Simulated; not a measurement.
# C2H3AlBF: the cost of one run

The runs use an electronic-structure code; RKS B3LYP-D4/def2-SVP.

## 1. Where the work starts

SMILES `F[C]1=C[BH][AlH]1`, 8 atoms, charge 0, spin multiplicity 1.

Atoms are counted from 1 here; the program's logs count them from 0.

Bond lengths: F1–C2 1.333 Å, C2–C3 1.392 Å, C2–Al5 2.001 Å, C3–B4 1.541 Å, C3–H6 1.110 Å, B4–Al5 2.107 Å, B4–H7 1.213 Å, Al5–H8 1.606 Å. Angles: F1–C2–C3 121.8°, F1–C2–Al5 143.4°, C3–C2–Al5 94.8°, C2–C3–B4 108.1°, C2–C3–H6 122.1°, B4–C3–H6 129.8°, C3–B4–Al5 86.4°, C3–B4–H7 126.5°, Al5–B4–H7 147.1°, C2–Al5–B4 70.6°, C2–Al5–H8 131.3°, B4–Al5–H8 158.1°.

Geometry (Å):

```xyz
8

F    -0.45128   -0.95531    2.13908
C    -0.30076   -0.47622    0.90394
C     0.80006    0.29611    0.54545
B     0.66547    0.65943   -0.94644
Al   -1.14772   -0.41285   -0.90831
H     1.59949    0.55596    1.27063
H     1.45070    1.30894   -1.60385
H    -2.52375   -1.03324   -1.45638
```

## 2. Relaxation

Contents of input.yaml:

```yaml
crystal:
  periodic: [false, false, false]
  atoms:
    - { symbol: F, position_ang: [-0.451284, -0.955309, 2.139075] }
    - { symbol: C, position_ang: [-0.300762, -0.476219, 0.903941] }
    - { symbol: C, position_ang: [0.800063, 0.296105, 0.545449] }
    - { symbol: B, position_ang: [0.665474, 0.659427, -0.946444] }
    - { symbol: Al, position_ang: [-1.147722, -0.412853, -0.908315] }
    - { symbol: H, position_ang: [1.59949, 0.555956, 1.270626] }
    - { symbol: H, position_ang: [1.450696, 1.308937, -1.603853] }
    - { symbol: H, position_ang: [-2.523754, -1.033244, -1.45638] }
basis:
  gaussian: { orbitals: def2-SVP }
hamiltonian:
  xc: { name: B3LYP }
  dispersion: d4
output:
  forces: true
relax:
  f_tol: 0.003
  max_steps: 120
```

On the command line:

```
dft run input.yaml --threads 1 --pin off --max-ram 2560MiB --backend cpu --events-out ev --progress --plain --runs-dir out
```

What time and memory should one allow on 1 thread of Arm Neoverse V2, shared host?

About 24 s, with a peak of 0.17 GiB.
